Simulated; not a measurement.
# HgPt3: the cost of one run

Program: an electronic-structure code. Level of theory: DFT PBEsol, scalar-relativistic, plane waves, PAW. These are calculated values, not measurements.

1 further run of the same task is left out (it didn't finish).

### Step 1. The starting structure

Symmetry: Pm-3m, No. 221, cubic system. Conventional cell: a = 4.073 Å, b = 4.073 Å, c = 4.073 Å, α = 90.00°, β = 90.00°, γ = 90.00°. Hg (site symmetry m-3m) is surrounded by 12 Pt at 2.88 Å. Pt (site symmetry 4/mmm) has 4 Hg at 2.88 Å and 8 Pt at 2.88 Å as nearest neighbours.

As a file:

```
Hg Pt
1.0
     4.07257    0.00000    0.00000
     0.00000    4.07257    0.00000
     0.00000    0.00000    4.07257
Hg Pt
1 3
Direct
  0.00000 0.00000 0.00000
  0.00000 0.50000 0.50000
  0.50000 0.50000 0.00000
  0.50000 0.00000 0.50000
```

The structure comes from the Materials Project (structure only).

### Step 2. A distortion of lower symmetry

Against the listed cell: strain xx, yy, zz, yz, xz, xy = +4.4, +4.4, +4.4, +6.0, -6.0, +6.0 %.

input.yaml reads:

```yaml
crystal:
  lattice:
    - [4.2518852571, 0.2443542, -0.2443542]
    - [0.2443542, 4.2518852571, 0.2443542]
    - [-0.2443542, 0.2443542, 4.2518852571]
  atoms:
    - { symbol: Hg, position: [0.0, 0.0, 0.0] }
    - { symbol: Pt, position: [0.0, 0.5, 0.5] }
    - { symbol: Pt, position: [0.5, 0.5, 0.0] }
    - { symbol: Pt, position: [0.5, 0.0, 0.5] }
basis:
  ecutwfc: 420
kpoints:
  mp_grid: { grid: [9, 9, 9] }
hamiltonian:
  xc: pbesol
scf:
  occupations: { method: gaussian, width: 0.1 }
output:
  forces: true
  stress: true
  eigenvalues: true
```

On the command line:

```console
> dft run input.yaml --threads 1 --pin off --max-ram 1331MiB --backend cpu --events-out ev --progress --plain --runs-dir out
```

**Question.** How long does this run take on 1 thread of an x86-64 CPU, shared host, and how much memory does it need?

About 23 s, with a peak of 0.5 GiB.
